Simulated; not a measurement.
# FeF3 (ReO3 type): the equilibrium volume

Aim: the volume at which the pressure of FeF3 (ReO3 type) vanishes. The start comes from a prototype table, not from a measured structure.

Program: an electronic-structure code. Level of theory: DFT PBE+U (U_eff = 4 eV on Fe 3d), scalar-relativistic, plane waves, PAW. These are calculated values, not measurements.

4 further runs of the same task are left out: 2 that didn't finish, 2 set aside as unsound or not needed. Runs told in other sessions of the task aren't counted.

### 1 The starting structure

It takes space group Pm-3m (No. 221, cubic). Conventional cell: a = 3.950 Å, b = 3.950 Å, c = 3.950 Å, α = 90.00°, β = 90.00°, γ = 90.00°. Fe (site symmetry m-3m) is surrounded by 6 F at 1.98 Å. F (site symmetry 4/mmm) has 2 Fe at 1.98 Å in its first shell of neighbours.

Coordinates:

```xyz
4
Lattice="3.9500 0.0000 0.0000 0.0000 3.9500 0.0000 0.0000 0.0000 3.9500" Properties=species:S:1:pos:R:3 pbc="T T T"
Fe    0.0000    0.0000    0.0000
F     1.9750    0.0000    0.0000
F     0.0000    0.0000    1.9750
F     0.0000    1.9750    0.0000
```

The moments start at Fe 5.00 μB.

### 2 A coarse mesh, to find the state of the open shells

File input.yaml:

```yaml
crystal:
  lattice:
    - [3.95, 0.0, 0.0]
    - [0.0, 3.95, 0.0]
    - [0.0, 0.0, 3.95]
  atoms:
    - { symbol: Fe, position: [0.0, 0.0, 0.0], spin: 5.0 }
    - { symbol: F, position: [0.5, 0.0, 0.0] }
    - { symbol: F, position: [0.0, 0.0, 0.5] }
    - { symbol: F, position: [0.0, 0.5, 0.0] }
basis:
  ecutwfc: 420
  ecutrho_ratio: 4
kpoints:
  mp_grid: { grid: [4, 4, 4] }
hamiltonian:
  xc: pbe
  hubbard: { sites: [{ species: Fe, l: d, u_eff: 4.0 }] }
scf:
  occupations: { method: gaussian, width: 0.05 }
output:
  forces: true
  stress: true
  eigenvalues: true
  populations: true
  hubbard: { sites: [{ species: Fe, l: d }] }
magnetization:
  spin_polarized: true
```

On the command line:

```sh
dft run input.yaml --threads 2 --pin off --max-ram 2662MiB --backend cpu --events-out ev --progress --plain --runs-dir out
```

Log:

```text
Warning: where an SCF of this run starts from atoms to list the orders of its open shells, Fe (site 0, from 0) starts with 4.00 μB on its 3d shell, in the place of the 5.00 μB that the deck gives it: its open shells can hold no more by Hund's first rule. To start from spheres of the given moment, type scf.initial_density.shell_occupations: []
Warning: RAYON_NUM_THREADS=2 ignored (pool sized by the plan → 2); use --threads N
Fe: projections on atomic orbitals take those of the free atom [Ne] 3s2 3p6 3d6 4s2, of charge +0.00 (hamiltonian.pseudopotentials.projection_atoms); the dataset's partial waves leave at most 1.1e-6 of an orbital's norm unspanned inside its sphere
F: projections on atomic orbitals take those of the free atom [He] 2s2 2p5, of charge +0.00 (hamiltonian.pseudopotentials.projection_atoms); the dataset's partial waves leave at most 1.6e-8 of an orbital's norm unspanned inside its sphere
Engine: dft, aarch64-unknown-linux-gnu
Pseudopotentials: kind: paw
Pseudopotential: Fe, paw, valence charge 16, recommended cutoff 420 eV (normal), Fe.paw
Pseudopotential: F, paw, valence charge 7, recommended cutoff 420 eV (normal), F.paw
Functional definition: PBE
  parameter kappa = 0.804
  parameter beta = 0.06672455060314922
  exchange = pbe_x(kappa = kappa, mu = beta*pi^2/3)
  correlation = pbe_c(beta = beta)
Crystal: 4 atoms, lattice volume = 61.630 Å³
Basis set: ecut = 420 eV, 1213 PW (Γ), exchange–correlation on 54×54×54 points (8 copies of the dense FFT grid, shifted against one another)
Bands: 26, of which v1, the nominal top of the filled ones, is band 19 counted from 1 (18 counted from 0)
Symmetry: 48 space group operations
Space group: Pm-3m (ITA 221), of the structure as read, at distance tolerance 4.0e-5 Å
Magnetic group: BNS 221.92 (UNI 1594), of the structure as read, at distance tolerance 4.0e-5 Å
k-points: 10 of 64
Non-local potential: Fe, projectors of the file, l = 0: 3, l = 1: 2, l = 2: 3, l = 3: 1
Non-local potential: F, projectors of the file, l = 0: 2, l = 1: 2, l = 2: 1
PAW form: soft (Blöchl's): semilocal exchange-correlation on the pseudo side does not see the compensation charge
PAW one-centre angular grid: Fe, 590 points (default); XC on 64 Gauss nodes
PAW one-centre angular grid: F, 110 points (default); XC on 64 Gauss nodes
Initial density: superposition of atomic densities (chi_scale 0.1, normalization cell, long waves kept (reshape's long-wave potential 0.06 eV rms))
Starting moments: Σ|m| = 5 μB on 1 of 4 sites
Initial wavefunctions: pseudopotential atomic-orbital guess
Functional: x = pbe(κ = 0.804, μ = 0.2195149727645171), c = pbe(β = 0.06672455060314922)
SCF iter   1: F=—  HF=-6912.339076 eV  |F-HF|=—  |Δ(HF+E_count)|=         —  Δρ=4.65e-1 (↑1.12e-1 ↓4.65e-1)  dr2=1.74e2  dr2_m=2.31e1  M=1.664 μB ∫|m|=1.666 μB  β_m=0.30  ethr=3.10e-3  ⟨swp⟩=6.0  Hψ=2370  notcnv=0
preconditioner: auto → none  [metal: Δε(μ)=0.009 eV  Ē_g=15.887 eV  σ=0.050 eV  W_gap=0.11  n_scr=18 (ndim 8)  ℏωp=25.5 eV  f_vac=0.273  D(μ)=17.73/eV (n_scr^D=388)  sad-step TF]
SCF iter   2: F=—  HF=-6907.783079 eV  |F-HF|=—  |Δ(HF+E_count)|=    4.56e0  Δρ=1.44e-1 (↑8.18e-2 ↓1.44e-1)  dr2=1.59e1  dr2_m=1.71e0  M=5.000 μB ∫|m|=5.002 μB  β_m=1.00  ethr=3.10e-3  ⟨swp⟩=3.9  Hψ=1417  notcnv=0  defer=36
preconditioner: auto → Resta (q_TF=auto, 2.506 Å⁻¹)  ε∞=3.1  [insulator: Δε(μ)=2.143 eV  Ē_g=17.540 eV  σ=0.050 eV  W_gap=1.00  n_scr=18 (ndim 8)  ℏωp=25.5 eV  f_vac=0.249  D(μ)=0.00/eV (n_scr^D=0)  ε∞_Penn≈3.1]
spin=Collinear: Resta preconditioning applied to the charge; magnetization (m = ρ↑ − ρ↓) channel mixes plain (no charge-response kernel on spin).
SCF iter   3: F=—  HF=-6904.478339 eV  |F-HF|=—  |Δ(HF+E_count)|=    3.30e0  Δρ=6.35e-2 (↑5.65e-2 ↓6.35e-2)  dr2=5.87e0  dr2_m=2.27e-2  M=5.000 μB ∫|m|=5.004 μB  β_m=1.00  ethr=3.10e-3  ⟨swp⟩=3.2  Hψ=1227  notcnv=0  defer=54
SCF iter   4: F=—  HF=-6903.800972 eV  |F-HF|=—  |Δ(HF+E_count)|=   6.77e-1  Δρ=1.72e-2 (↑1.63e-2 ↓1.72e-2)  dr2=3.73e-1  dr2_m=2.90e-2  M=5.000 μB ∫|m|=5.002 μB  β_m=0.30  ethr=3.10e-3  ⟨swp⟩=3.0  Hψ=1183  notcnv=0  defer=58
Mixer restart at iter 4: flushing history
spin-set hold released at iteration 4 (site moments contracting): the magnetisation degrees of freedom join the quasi-Newton model from the next iteration; the mixer history was flushed
SCF iter   5: F=—  HF=-6904.125404 eV  |F-HF|=—  |Δ(HF+E_count)|=   3.24e-1  Δρ=1.21e-2 (↑1.06e-2 ↓1.21e-2)  dr2=1.08e-1  dr2_m=2.36e-2  M=5.000 μB ∫|m|=5.002 μB  β_m=0.58  ethr=1.01e-3  ⟨swp⟩=2.0  Hψ=845  notcnv=0  defer=58
SCF iter   6: F=—  HF=-6904.480599 eV  |F-HF|=—  |Δ(HF+E_count)|=   3.55e-1  Δρ=8.11e-3 (↑4.89e-3 ↓8.11e-3)  dr2=8.62e-2  dr2_m=3.12e-3  M=5.000 μB ∫|m|=5.005 μB  β_m=0.54  ethr=2.92e-4  ⟨swp⟩=2.5  Hψ=961  notcnv=0  defer=58
SCF iter   7: F=—  HF=-6904.473164 eV  |F-HF|=—  |Δ(HF+E_count)|=   7.44e-3  Δρ=1.20e-3 (↑1.03e-3 ↓1.20e-3)  dr2=8.34e-4  dr2_m=3.30e-4  M=5.000 μB ∫|m|=5.005 μB  β_m=0.64  ethr=2.33e-4  ⟨swp⟩=2.1  Hψ=788  notcnv=0  defer=58
SCF iter   8: F=—  HF=-6904.474553 eV  |F-HF|=—  |Δ(HF+E_count)|=   1.39e-3  Δρ=4.30e-4 (↑3.91e-4 ↓4.30e-4)  dr2=1.47e-4  dr2_m=4.92e-5  M=5.000 μB ∫|m|=5.005 μB  β_m=0.74  ethr=2.26e-6  ⟨swp⟩=2.0  Hψ=984  notcnv=0  defer=58
SCF iter   9: F=—  HF=-6904.474744 eV  |F-HF|=—  |Δ(HF+E_count)|=   1.91e-4  Δρ=2.91e-4 (↑8.39e-5 ↓2.91e-4)  dr2=5.07e-5  dr2_m=1.25e-5  M=5.000 μB ∫|m|=5.005 μB  β_m=0.87  ethr=3.97e-7  ⟨swp⟩=2.4  Hψ=797  notcnv=0  defer=58
SCF iter  10: F=—  HF=-6904.474730 eV  |F-HF|=—  |Δ(HF+E_count)|=   1.41e-5  Δρ=3.88e-5 (↑2.16e-5 ↓3.88e-5)  dr2=1.37e-6  dr2_m=3.35e-7  M=5.000 μB ∫|m|=5.005 μB  β_m=0.93  ethr=1.37e-7  ⟨swp⟩=1.9  Hψ=592  notcnv=0  defer=58
SCF iter  11: F=—  HF=-6904.474728 eV  |F-HF|=—  |Δ(HF+E_count)|=   1.79e-6  Δρ=2.64e-5 (↑1.55e-5 ↓2.64e-5)  dr2=6.51e-7  dr2_m=6.27e-8  M=5.000 μB ∫|m|=5.005 μB  β_m=0.97  ethr=3.70e-9  ⟨swp⟩=2.5  Hψ=838  notcnv=0  defer=58
SCF iter  12: F=-6904.474727 eV  HF=-6904.474727 eV  |F-HF|=1.94e-8  |Δ(HF+E_count)|=   4.20e-7  Δρ=4.10e-6 (↑1.87e-6 ↓4.10e-6)  dr2=1.71e-8  dr2_m=1.24e-9  M=5.000 μB ∫|m|=5.005 μB  ethr=2.70e-10  ⟨swp⟩=8.8  Hψ=2613  notcnv=0
SCF 1 converged in 12 iterations: F = -6904.474727 eV  dr2 = 1.71e-8
SCF converged after 12 iterations
Magnetization: 5.0000 μB (21.0000 up, 16.0000 down)
Absolute magnetization: 5.0049 μB (∫|ρ↑−ρ↓|, with the PAW one-centre terms)
Spin contamination: 0.0025 ħ² per cell (⟨S²⟩ above its minimum at these occupations)
Per-site moments (μB) at R_I (Å): [(4.108744463383969, 0.8146875000000001), (0.16465444179869657, 0.8146875000000001), (0.16465444179869593, 0.8146875000000001), (0.16465444179869684, 0.8146875000000001)]
Free energy (F): -6904.474727 eV
Harris-Foulkes:  -6904.474727 eV  (|F-HF|=1.94e-8)
Internal energy: -6904.474727 eV  (E = F + TS)
E sigma→0 (E₀):  -6904.474727 eV
Fermi energy:    1.907019 eV
--- Per-component energies (eV) ---
  E_band       = -674.293941
  E_kinetic    = 944.806659
  E_local      = -5815.534399  (includes V_loc(G=0)·N_el)
  E_nonlocal   = 445.341558
  E_hartree    = 2350.972863
  E_xc         = -350.957430
  E_vxc        = -450.038876  (∫ρ·V_xc dr)
  E_hubbard    = 1.141818  (on-site DFT+U / exact-exchange correction)
  E_vhub       = -8.913586  (the Hubbard potential's part of the band-sum identity)
  E_paw        = -1966.405206  (= ΣΔE_a)
  E_vpaw       = -491.901655  (= ΣTr[D̂ρ^β])
  E_aug_tail   = 0.007090  (compensation charges beyond the density's cutoff)
  E_ewald      = -2513.847680
  E_smearing   = -0.000000  (= −TS)
  E_closure    = 0.000000  (closes the sum)
  Σ components = -6904.474727   (vs F -6904.474727, Δ=0.00e0)
--- Forces (eV/Å), atoms counted from 1 ---
  atom   1  Fe    -0.00000000     0.00000000     0.00000000
  atom   2  F     -0.00000000    -0.00000000     0.00000000
  atom   3  F      0.00000000     0.00000000     0.00000000
  atom   4  F      0.00000000    -0.00000000    -0.00000000
  max |Σ_I F_I| component: 2.69e-29 eV/Å
--- Stress (GPa, compression-positive) ---
       -2.056532       0.000000      -0.000000
       -0.000000      -2.056532       0.000000
        0.000000       0.000000      -2.056532
  P = ⅓ Tr σ = -2.0565 GPa (-20.565 kbar)
--- Band table (eV; the first three rows and the last of 20) ---
  k-point 0 ↑: bands = ["-90.5529", "-56.4726", "-56.4726", "-56.4726", "-20.7090", "-20.1646", "-20.1646", "-5.4104", "-5.4104", "-5.4104", "-4.6328", "-4.6328", "-3.2868", "-3.2868", "-3.2868", "-0.7534", "-0.7534", "-0.7534", "-0.7207", "-0.7207", "-0.7207", "6.6683", "11.9657", "16.4041", "16.4041", "16.4041"]
  k-point 1 ↑: bands = ["-90.5530", "-56.4734", "-56.4726", "-56.4726", "-20.6153", "-20.1610", "-20.1473", "-5.9980", "-5.5416", "-5.5416", "-5.4088", "-4.6343", "-3.1689", "-3.1689", "-2.1147", "-0.9018", "-0.7821", "-0.7353", "-0.7353", "-0.6549", "-0.6549", "7.6673", "11.9587", "14.5876", "16.4729", "16.4729"]
  k-point 2 ↑: bands = ["-90.5530", "-56.4741", "-56.4726", "-56.4726", "-20.5263", "-20.1575", "-20.1184", "-6.8126", "-5.6585", "-5.6585", "-5.4072", "-4.6358", "-3.0681", "-3.0681", "-1.5507", "-0.9925", "-0.8432", "-0.7277", "-0.7277", "-0.5750", "-0.5750", "9.5037", "10.5021", "15.0957", "16.6528", "16.6528"]
  k-point 9 ↓: bands = ["-85.2504", "-51.2967", "-51.2967", "-51.2967", "-19.7861", "-19.7861", "-19.7861", "-4.7094", "-3.2109", "-3.2109", "-2.2017", "-2.2017", "-2.2017", "0.1375", "0.1375", "0.1375", "3.8136", "3.8136", "3.8136", "5.4689", "5.4689", "12.2851", "13.7118", "13.7118", "13.7118", "15.1845"]
Occupation matrices written to <dir>
--- Löwdin populations: 4 sites ---
  site symbol       q [e]    m [muB]
     0     Fe     14.0544     4.2914
     1      F      7.6008     0.2220
     2      F      7.6008     0.2220
     3      F      7.6008     0.2220
  spilling = 0.003869 (of n_electrons = 37.000000)
--- Occupation matrices: 1 shell (run DFT+U table (all-electron-ortho-atomic); ε = 2.77e-3) ---
  Fe0 d_3D: site group Oh (m-3m)
  Fe0 d_3D up     Tr n = 4.9697  λ = 0.993 0.993 0.995 0.995 0.995  [5× z2 0.20 (T2g 0.60) T2g(0.60)]
  Fe0 d_3D dn     Tr n = 0.6289  λ = 0.091 0.091 0.091 0.178 0.178  [3× xz 0.33 (T2g 1.00) T2g(1.00) | 2× z2 0.50 (Eg 1.00) Eg(1.00)]
  Tr n, λ and their labels are of the run-group-symmetrised matrices; stabiliser: 48 of 96 elements of G0×{1,Θ} (closed), max defect 2.3e-15 at τ = 5.9e-4
```

Run time: 1.9 s. Hardware: 2 threads of Arm Neoverse V2, shared host; peak memory 0.33 GiB.

This gives: volume 15.407 Å³/atom, pressure -2.06 GPa, mesh gap 2.03 eV, spin moments in the atoms' spheres Fe 4.11; F 0.16 μB.

### 3 The same volume on a finer mesh (PBE+U, 6×6×6 mesh)

Changes to input.yaml since step 2:

```diff
@@ -14,3 +14,3 @@
 kpoints:
-  mp_grid: { grid: [4, 4, 4] }
+  mp_grid: { grid: [6, 6, 6] }
 hamiltonian:
@@ -20,2 +20,3 @@
   occupations: { method: gaussian, width: 0.05 }
+  lower_state_search: "off"
 output:
@@ -28 +29,7 @@
   spin_polarized: true
+checkpoint:
+  read: start.run
+  write: ck
+  compress: false
+  write_wavefunctions: false
+  write_every: 100000
```

start.run holds the state that an earlier run reached from these same starting moments.

On the command line:

```sh
dft run input.yaml --threads 2 --pin off --max-ram 2662MiB --backend cpu --events-out ev --progress --plain --runs-dir out
```

Log:

```text
Warning: RAYON_NUM_THREADS=2 ignored (pool sized by the plan → 2); use --threads N
Fe: projections on atomic orbitals take those of the free atom [Ne] 3s2 3p6 3d6 4s2, of charge +0.00 (hamiltonian.pseudopotentials.projection_atoms); the dataset's partial waves leave at most 1.1e-6 of an orbital's norm unspanned inside its sphere
F: projections on atomic orbitals take those of the free atom [He] 2s2 2p5, of charge +0.00 (hamiltonian.pseudopotentials.projection_atoms); the dataset's partial waves leave at most 1.6e-8 of an orbital's norm unspanned inside its sphere
[... 9 set-up lines as earlier in the session ...]
Crystal: 4 atoms, lattice volume = 61.630 Å³
Basis set: ecut = 420 eV, 1213 PW (Γ), exchange–correlation on 54×54×54 points (8 copies of the dense FFT grid, shifted against one another)
Bands: 26, of which v1, the nominal top of the filled ones, is band 19 counted from 1 (18 counted from 0)
[... 2 set-up lines as earlier in the session ...]
Magnetic group: BNS 221.92 (UNI 1594), of the structure as read, at distance tolerance 4.0e-5 Å
k-points: 20 of 216
[... 5 set-up lines as earlier in the session ...]
Initial density: read from a saved state, or passed on in memory by an earlier SCF of this step, an earlier step, the calling program or the single point that the run made first
Stability of the state it starts from, as read at its close in the collinear treatment: not read negative (Ritz values of 1 − χ₀K, real part plus size of imaginary part, from 0.83 to 1.1, by its mixing steps under the symmetry group of the SCF that read it); its run was given moments
Starting moments: Σ|m| = 5 μB on 1 of 4 sites; this step starts from the density that it was given
[... 2 set-up lines as earlier in the session ...]
iter 1 solved again at ethr=7.65e-8 eV; its pass at ethr=3.10e-3 eV (dr2=2.83e-5 eV) is discarded
SCF iter   1: F=—  HF=-6904.476712 eV  |F-HF|=—  |Δ(HF+E_count)|=         —  Δρ=1.84e-4 (↑4.09e-6 ↓1.84e-4)  dr2=1.85e-5  dr2_m=4.69e-6  M=5.000 μB ∫|m|=5.005 μB  β_m=0.30  ethr=7.65e-8  ⟨swp⟩=3.0  Hψ=7314  notcnv=0
preconditioner: auto → Resta (q_TF=auto, 2.506 Å⁻¹)  ε∞=3.4  [insulator: Δε(μ)=2.026 eV  Ē_g=16.304 eV  σ=0.050 eV  W_gap=1.00  n_scr=18 (ndim 8)  ℏωp=25.5 eV  f_vac=0.318  D(μ)=0.00/eV (n_scr^D=0)  ε∞_Penn≈3.4]
spin=Collinear: Resta preconditioning applied to the charge; magnetization (m = ρ↑ − ρ↓) channel mixes plain (no charge-response kernel on spin).
SCF iter   2: F=—  HF=-6904.476710 eV  |F-HF|=—  |Δ(HF+E_count)|=   1.99e-6  Δρ=7.89e-5 (↑3.55e-5 ↓7.89e-5)  dr2=1.71e-6  dr2_m=1.50e-6  M=5.000 μB ∫|m|=5.005 μB  β_m=0.39  ethr=4.99e-8  ⟨swp⟩=1.6  Hψ=1246  notcnv=0
SCF iter   3: F=—  HF=-6904.476710 eV  |F-HF|=—  |Δ(HF+E_count)|=   7.46e-7  Δρ=4.29e-5 (↑2.05e-5 ↓4.29e-5)  dr2=4.72e-7  dr2_m=4.53e-7  M=5.000 μB ∫|m|=5.005 μB  β_m=0.56  ethr=4.63e-9  ⟨swp⟩=1.1  Hψ=1093  notcnv=0
iter 4 met the thresholds in force, and the SCF goes on: an eigenvalue changes by 0.13 meV, over its tolerance of 0.07 meV (output.eigenvalues, Limitations)
SCF iter   4: F=-6904.476711 eV  HF=-6904.476711 eV  |F-HF|=2.73e-11  |Δ(HF+E_count)|=   4.26e-7  Δρ=6.51e-6 (↑3.07e-6 ↓6.51e-6)  dr2=2.01e-8  dr2_m=6.75e-9  M=5.000 μB ∫|m|=5.005 μB  β_m=0.78  ethr=2.70e-10  ⟨swp⟩=2.6  Hψ=3648  notcnv=0
SCF iter   5: F=-6904.476711 eV  HF=-6904.476711 eV  |F-HF|=1.23e-9  |Δ(HF+E_count)|=   9.80e-9  Δρ=1.27e-6 (↑1.20e-6 ↓1.27e-6)  dr2=1.46e-9  dr2_m=8.00e-11  M=5.000 μB ∫|m|=5.005 μB  ethr=5.43e-11  ⟨swp⟩=1.8  Hψ=3118  notcnv=0
SCF 1 converged in 5 iterations: F = -6904.476711 eV  dr2 = 1.46e-9
SCF converged after 5 iterations
an eigenvalue changed by more than its tolerance at an iteration that met the thresholds in force, so the SCF went on 1 time: the last check found none over its tolerance
Magnetization: 5.0000 μB (21.0000 up, 16.0000 down)
Absolute magnetization: 5.0050 μB (∫|ρ↑−ρ↓|, with the PAW one-centre terms)
Spin contamination: 0.0025 ħ² per cell (⟨S²⟩ above its minimum at these occupations)
Per-site moments (μB) at R_I (Å): [(4.107818325799467, 0.8146875000000001), (0.1649852488112377, 0.8146875000000001), (0.1649852488112358, 0.8146875000000001), (0.16498524881123555, 0.8146875000000001)]
Free energy (F): -6904.476711 eV
Harris-Foulkes:  -6904.476711 eV  (|F-HF|=1.23e-9)
Internal energy: -6904.476711 eV  (E = F + TS)
E sigma→0 (E₀):  -6904.476711 eV
Fermi energy:    1.910788 eV
--- Per-component energies (eV) ---
  E_band       = -674.233064
  E_kinetic    = 944.819196
  E_local      = -5815.614404  (includes V_loc(G=0)·N_el)
  E_nonlocal   = 445.350280
  E_hartree    = 2351.038494
  E_xc         = -350.957891
  E_vxc        = -450.039473  (∫ρ·V_xc dr)
  E_hubbard    = 1.142603  (on-site DFT+U / exact-exchange correction)
  E_vhub       = -8.913785  (the Hubbard potential's part of the band-sum identity)
  E_paw        = -1966.414397  (= ΣΔE_a)
  E_vpaw       = -491.921247  (= ΣTr[D̂ρ^β])
  E_aug_tail   = 0.007090  (compensation charges beyond the density's cutoff)
  E_ewald      = -2513.847680
  E_smearing   = -0.000000  (= −TS)
  E_closure    = -0.000000  (closes the sum)
  Σ components = -6904.476711   (vs F -6904.476711, Δ=0.00e0)
--- Forces (eV/Å), atoms counted from 1 ---
  atom   1  Fe     0.00000000    -0.00000000     0.00000000
  atom   2  F     -0.00000000    -0.00000000    -0.00000000
  atom   3  F      0.00000000    -0.00000000    -0.00000000
  atom   4  F      0.00000000    -0.00000000    -0.00000000
  max |Σ_I F_I| component: 2.88e-29 eV/Å
--- Stress (GPa, compression-positive) ---
       -2.053241       0.000000       0.000000
       -0.000000      -2.053241       0.000000
        0.000000       0.000000      -2.053241
  P = ⅓ Tr σ = -2.0532 GPa (-20.532 kbar)
--- Band table (eV; the first three rows and the last of 40) ---
  k-point 0 ↑: bands = ["-90.5456", "-56.4656", "-56.4656", "-56.4656", "-20.7103", "-20.1658", "-20.1658", "-5.4046", "-5.4046", "-5.4046", "-4.6260", "-4.6260", "-3.2880", "-3.2880", "-3.2880", "-0.7546", "-0.7546", "-0.7546", "-0.7218", "-0.7218", "-0.7218", "6.6688", "11.9665", "16.4039", "16.4039", "16.4039"]
[... 3 lines left out ...]
Occupation matrices written to <dir>
--- Löwdin populations: 4 sites ---
  site symbol       q [e]    m [muB]
     0     Fe     14.0552     4.2903
     1      F      7.6006     0.2223
     2      F      7.6006     0.2223
     3      F      7.6006     0.2223
  spilling = 0.003868 (of n_electrons = 37.000000)
--- Occupation matrices: 1 shell (run DFT+U table (all-electron-ortho-atomic); ε = 7.90e-4) ---
  Fe0 d_3D: site group Oh (m-3m)
  Fe0 d_3D up     Tr n = 4.9698  λ = 0.993 0.993 0.995 0.995 0.995  [2× z2 0.50 (Eg 1.00) Eg(1.00) | 3× xz 0.33 (T2g 1.00) T2g(1.00)]
  Fe0 d_3D dn     Tr n = 0.6297  λ = 0.091 0.091 0.091 0.178 0.178  [3× xz 0.33 (T2g 1.00) T2g(1.00) | 2× z2 0.50 (Eg 1.00) Eg(1.00)]
  Tr n, λ and their labels are of the run-group-symmetrised matrices; stabiliser: 48 of 96 elements of G0×{1,Θ} (closed), max defect 2.3e-15 at τ = 1.7e-4
```

Run time: 2.3 s. Hardware: 2 threads of Arm Neoverse V2, shared host; peak memory 0.36 GiB.

This gives: volume 15.407 Å³/atom, pressure -2.05 GPa, mesh gap 2.03 eV, spin moments in the atoms' spheres Fe 4.11; F 0.16 μB.

(Continued in part 2 of 3.)
